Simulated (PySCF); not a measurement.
# C7H11N: runs on many settings, part 2 of 3

PySCF 2.14.0. Atoms count from 0. Earlier steps stand in the parts before.

## (4) J couplings: LC-wPBE/pcSseg-0

Job settings and geometry (Å):

```
{"job": {"kind": "j", "xc": "LC-wPBE", "basis": "pcSseg-0", "grid": 3}, "charge": 0, "multiplicity": 1}
C      3.589258    -0.143478    -0.158556
N      2.290388    -0.267892     0.421184
C      1.264089     0.014068    -0.248730
C     -0.074906    -0.106117     0.325677
C     -1.201602    -0.514306    -0.594466
C     -2.457724    -0.742551     0.235299
C     -2.364625     0.715215     0.735807
C     -1.113012     0.901128    -0.109982
H      3.577506     0.210889    -1.199843
H      4.078026    -1.117905    -0.114335
H      4.172651     0.547135     0.451966
H      1.311759     0.366300    -1.293505
H     -0.078500    -0.458438     1.349460
H     -1.016862    -0.931439    -1.571045
H     -3.341689    -0.928474    -0.370628
H     -2.378588    -1.516931     0.997693
H     -3.197853     1.333894     0.409802
H     -2.223191     0.844658     1.808358
H     -0.844928     1.803495    -0.634971
```

Method: LC-wPBE/pcSseg-0 indirect spin-spin coupling, non-relativistic, gas phase.

The log of the run:

```text
coarse grid: 15488 points
cycle   1  E = -327.0745609994  dE =  1.921e+00  |g| = 3.791e-01  |ddm| = 4.526e+00
cycle   2  E = -327.0931734015  dE = -1.861e-02  |g| = 3.857e-01  |ddm| = 1.259e+00
cycle   3  E = -327.1232671551  dE = -3.009e-02  |g| = 4.865e-02  |ddm| = 5.420e-01
cycle   4  E = -327.1241732214  dE = -9.061e-04  |g| = 1.536e-02  |ddm| = 1.164e-01
cycle   5  E = -327.1242497288  dE = -7.651e-05  |g| = 4.786e-03  |ddm| = 3.338e-02
cycle   6  E = -327.1242603472  dE = -1.062e-05  |g| = 1.579e-03  |ddm| = 1.530e-02
cycle   7  E = -327.1242615055  dE = -1.158e-06  |g| = 5.685e-04  |ddm| = 5.483e-03
final grid: 220616 points
cycle   8  E = -327.0753616465  dE = -4.756e-05  |g| = 3.312e-03  |ddm| = 3.585e-02
cycle   9  E = -327.0753641754  dE = -2.529e-06  |g| = 2.091e-03  |ddm| = 7.578e-03
cycle  10  E = -327.0753651588  dE = -9.834e-07  |g| = 4.562e-04  |ddm| = 2.793e-03
cycle  11  E = -327.0753652010  dE = -4.221e-08  |g| = 3.028e-04  |ddm| = 1.167e-03
cycle  12  E = -327.0753652224  dE = -2.136e-08  |g| = 3.509e-05  |ddm| = 4.095e-04
cycle  13  E = -327.0753652228  dE = -3.781e-10  |g| = 1.001e-05  |ddm| = 9.364e-05
converged SCF energy = -327.0753652228

Indirect spin-spin couplings (Hz)
  i      j    bonds     total        FC       PSO       DSO        SD
  0 C    1 N    1     -7.449    -7.609     0.738    -0.086    -0.492
  0 C    2 C    2     -6.547    -5.983    -0.507    -0.058         -
  0 C    3 C    3     17.865    17.972    -0.040    -0.067         -
  0 C    4 C    4     -1.016    -1.000     0.026    -0.042         -
  0 C    7 C    4     -1.063    -1.048     0.026    -0.041         -
  0 C    8 H    1    123.887   121.905     1.183     0.799         -
  0 C    9 H    1    141.110   139.226     1.126     0.758         -
  0 C   10 H    1    141.266   139.383     1.125     0.758         -
  0 C   11 H    3     13.251    13.432    -0.194     0.013         -
  0 C   12 H    4     -0.736    -0.561     0.084    -0.259         -
  1 N    2 C    1    -33.644   -39.362     8.459    -0.093    -2.648
  1 N    3 C    2    -19.006   -19.444     0.378    -0.004     0.064
  1 N    4 C    3     -3.471    -3.721     0.036     0.020     0.194
  1 N    7 C    3     -3.430    -3.682     0.034     0.020     0.198
  1 N    8 H    2      1.700     1.280     0.289     0.107     0.024
  1 N    9 H    2      3.064     2.904     0.153     0.050    -0.042
  1 N   10 H    2      3.009     2.845     0.156     0.050    -0.042
  1 N   11 H    2      5.915     3.931     1.738     0.191     0.055
  1 N   12 H    3     -2.613    -2.880     0.309    -0.067     0.024
  1 N   13 H    4      0.270     0.149     0.051     0.073    -0.003
  1 N   14 H    5     -0.284    -0.379    -0.013     0.098     0.011
  1 N   16 H    5     -0.279    -0.374    -0.013     0.097     0.011
  1 N   18 H    4      0.259     0.142     0.049     0.072    -0.004
  2 C    3 C    1    130.235   131.759    -1.827     0.303         -
  2 C    4 C    2     -2.463    -2.397    -0.109     0.042         -
  2 C    5 C    3      3.686     3.746    -0.005    -0.055         -
  2 C    6 C    3      3.679     3.738    -0.005    -0.054         -
  2 C    7 C    2     -2.584    -2.519    -0.108     0.043         -
  2 C    8 H    3     11.200    11.681    -0.571     0.090         -
  2 C    9 H    3     11.741    12.210    -0.039    -0.430         -
  2 C   10 H    3     11.762    12.233    -0.038    -0.432         -
  2 C   11 H    1    147.665   146.489    -0.013     1.189         -
  2 C   12 H    2     -6.935    -6.527    -0.362    -0.046         -
  2 C   13 H    3      4.907     4.832    -0.091     0.166         -
  2 C   16 H    4     -0.172    -0.016     0.120    -0.277         -
  2 C   17 H    4     -0.159    -0.061     0.060    -0.159         -
  2 C   18 H    3      4.962     4.882    -0.090     0.171         -
  3 C    4 C    1     32.267    32.691    -0.709     0.284         -
  3 C    5 C    2     -0.303    -0.265    -0.065     0.028         -
  3 C    6 C    2     -0.300    -0.261    -0.067     0.028         -
  3 C    7 C    1     32.133    32.557    -0.708     0.285         -
  3 C    8 H    4     -0.696    -0.584     0.077    -0.189         -
  3 C    9 H    4     -2.767    -2.615     0.066    -0.219         -
  3 C   10 H    4     -2.751    -2.598     0.066    -0.219         -
  3 C   11 H    2      6.871     7.125    -0.200    -0.055         -
  3 C   12 H    1    175.924   173.692     0.912     1.321         -
  3 C   13 H    2     -2.581    -2.527     0.133    -0.188         -
  3 C   14 H    3      6.585     6.837     0.193    -0.445         -
  3 C   15 H    3      4.344     4.254    -0.000     0.090         -
  3 C   16 H    3      6.550     6.801     0.193    -0.445         -
  3 C   17 H    3      4.387     4.295    -0.002     0.094         -
  3 C   18 H    2     -2.573    -2.518     0.132    -0.187         -
  4 C    5 C    1     69.490    68.397     0.838     0.256         -
  4 C    6 C    2    -14.805   -14.743    -0.114     0.052         -
  4 C    7 C    1     20.818    20.920    -0.375     0.273         -
  4 C    9 H    5      2.040     2.113     0.056    -0.129         -
  4 C   10 H    5      1.703     1.828     0.079    -0.204         -
  4 C   11 H    3      1.918     1.735     0.011     0.172         -
  4 C   12 H    2     -4.346    -4.346     0.150    -0.150         -
  4 C   13 H    1    188.123   186.237     0.721     1.165         -
  4 C   14 H    2     -8.193    -8.420     0.292    -0.064         -
  4 C   15 H    2     -7.810    -8.016     0.303    -0.097         -
  4 C   16 H    3      1.411     1.701     0.027    -0.317         -
  4 C   17 H    3      5.743     6.042     0.080    -0.379         -
  4 C   18 H    2     -4.416    -4.312     0.235    -0.340         -
  5 C    6 C    1     57.099    55.350     1.523     0.226         -
  5 C    7 C    2    -14.910   -14.849    -0.113     0.052         -
  5 C   11 H    4     -0.209    -0.088     0.131    -0.252         -
  5 C   12 H    3      5.716     5.605    -0.039     0.150         -
  5 C   13 H    2     -2.176    -2.211     0.315    -0.280         -
  5 C   14 H    1    136.773   134.604     1.222     0.947         -
  5 C   15 H    1    136.722   134.587     1.171     0.964         -
  5 C   16 H    2     -6.974    -7.175     0.349    -0.149         -
  5 C   17 H    2     -5.951    -6.133     0.353    -0.170         -
  5 C   18 H    3      5.330     5.659     0.174    -0.503         -
  6 C    7 C    1     69.414    68.322     0.835     0.256         -
  6 C   11 H    4     -0.209    -0.088     0.131    -0.252         -
  6 C   12 H    3      5.735     5.625    -0.040     0.150         -
  6 C   13 H    3      5.328     5.657     0.174    -0.503         -
  6 C   14 H    2     -7.036    -7.238     0.348    -0.146         -
  6 C   15 H    2     -5.927    -6.109     0.352    -0.171         -
  6 C   16 H    1    136.926   134.756     1.222     0.947         -
  6 C   17 H    1    136.539   134.401     1.173     0.965         -
  6 C   18 H    2     -2.178    -2.212     0.315    -0.280         -
  7 C    9 H    5      1.771     1.896     0.079    -0.204         -
  7 C   10 H    5      2.080     2.153     0.056    -0.128         -
  7 C   11 H    3      1.929     1.745     0.011     0.173         -
  7 C   12 H    2     -4.342    -4.340     0.151    -0.152         -
  7 C   13 H    2     -4.438    -4.335     0.237    -0.340         -
  7 C   14 H    3      1.384     1.672     0.026    -0.314         -
  7 C   15 H    3      5.829     6.129     0.080    -0.380         -
  7 C   16 H    2     -8.182    -8.408     0.291    -0.066         -
  7 C   17 H    2     -7.870    -8.076     0.300    -0.095         -
  7 C   18 H    1    188.061   186.173     0.720     1.167         -
  8 H    9 H    2    -12.792   -11.386     0.992    -2.398         -
  8 H   10 H    2    -12.744   -11.335     0.994    -2.403         -
  8 H   11 H    4      0.747    -0.201    -0.979     1.927         -
  8 H   12 H    5     -0.687     0.016     0.461    -1.164         -
  8 H   14 H    7     -0.317    -0.000     0.261    -0.578         -
  8 H   15 H    7     -0.317     0.000     0.250    -0.567         -
  8 H   16 H    7     -0.317     0.001     0.260    -0.578         -
  8 H   17 H    7     -0.316     0.001     0.249    -0.566         -
  9 H   10 H    2    -18.449   -17.112     1.059    -2.397         -
  9 H   11 H    4     -3.446    -2.598     0.359    -1.206         -
  9 H   12 H    5     -0.312     0.149     0.227    -0.687         -
  9 H   13 H    6     -0.421    -0.198     0.101    -0.324         -
  9 H   16 H    7     -0.180     0.232     0.312    -0.724         -
  9 H   17 H    7     -0.240     0.074     0.228    -0.542         -
  9 H   18 H    6     -0.661    -0.192     0.310    -0.779         -
 10 H   11 H    4     -3.430    -2.579     0.360    -1.211         -
 10 H   12 H    5     -0.316     0.147     0.229    -0.692         -
 10 H   13 H    6     -0.652    -0.183     0.310    -0.779         -
 10 H   14 H    7     -0.185     0.226     0.312    -0.724         -
 10 H   15 H    7     -0.247     0.068     0.228    -0.543         -
 10 H   18 H    6     -0.422    -0.202     0.098    -0.318         -
 11 H   12 H    3      3.400     4.977     1.020    -2.597         -
 11 H   13 H    4      0.439    -0.245    -0.561     1.245         -
 11 H   14 H    5     -0.369     0.099     0.429    -0.897         -
 11 H   15 H    5     -0.556     0.014     0.506    -1.077         -
 11 H   16 H    5     -0.364     0.105     0.430    -0.899         -
 11 H   17 H    5     -0.553     0.018     0.506    -1.077         -
 11 H   18 H    4      0.439    -0.249    -0.565     1.254         -
 12 H   13 H    3     -0.877     0.450     0.938    -2.264         -
 12 H   14 H    4     -1.257    -0.314     0.695    -1.638         -
 12 H   15 H    4      0.397    -0.398    -0.709     1.503         -
 12 H   16 H    4     -1.251    -0.309     0.694    -1.636         -
 12 H   17 H    4      0.399    -0.403    -0.715     1.516         -
 12 H   18 H    3     -0.875     0.454     0.940    -2.270         -
 13 H   14 H    3      3.446     3.667     0.130    -0.350         -
 13 H   15 H    3     -0.430     0.581     0.649    -1.660         -
 13 H   16 H    4     -1.094    -0.179     0.632    -1.546         -
 13 H   17 H    4     -0.620     0.700     0.990    -2.310         -
 13 H   18 H    3      2.763     3.388     0.442    -1.067         -
 14 H   15 H    2    -13.097   -11.974     1.021    -2.144         -
 14 H   16 H    3      7.430     7.335    -0.183     0.278         -
 14 H   17 H    3      1.558     2.890     0.834    -2.166         -
 14 H   18 H    4     -1.094    -0.182     0.628    -1.540         -
 15 H   16 H    3      1.524     2.852     0.831    -2.159         -
 15 H   17 H    3      4.761     4.731    -0.051     0.081         -
 15 H   18 H    4     -0.611     0.709     0.990    -2.310         -
 16 H   17 H    2    -13.104   -11.985     1.021    -2.140         -
 16 H   18 H    3      3.450     3.671     0.130    -0.351         -
 17 H   18 H    3     -0.423     0.591     0.649    -1.662         -
```

Wall time 31 s (1 thread of Arm Neoverse V1, shared host); peak memory 0.59 GiB.

The basis is not made for couplings: without tight functions at the nuclei these values are rough.

This run: J(C4,H13) 188.1 Hz, J(C3,H12) 175.9 Hz, J(C2,H11) 147.7 Hz (means over like pairs).

(Part 2 of 3 ends here.)
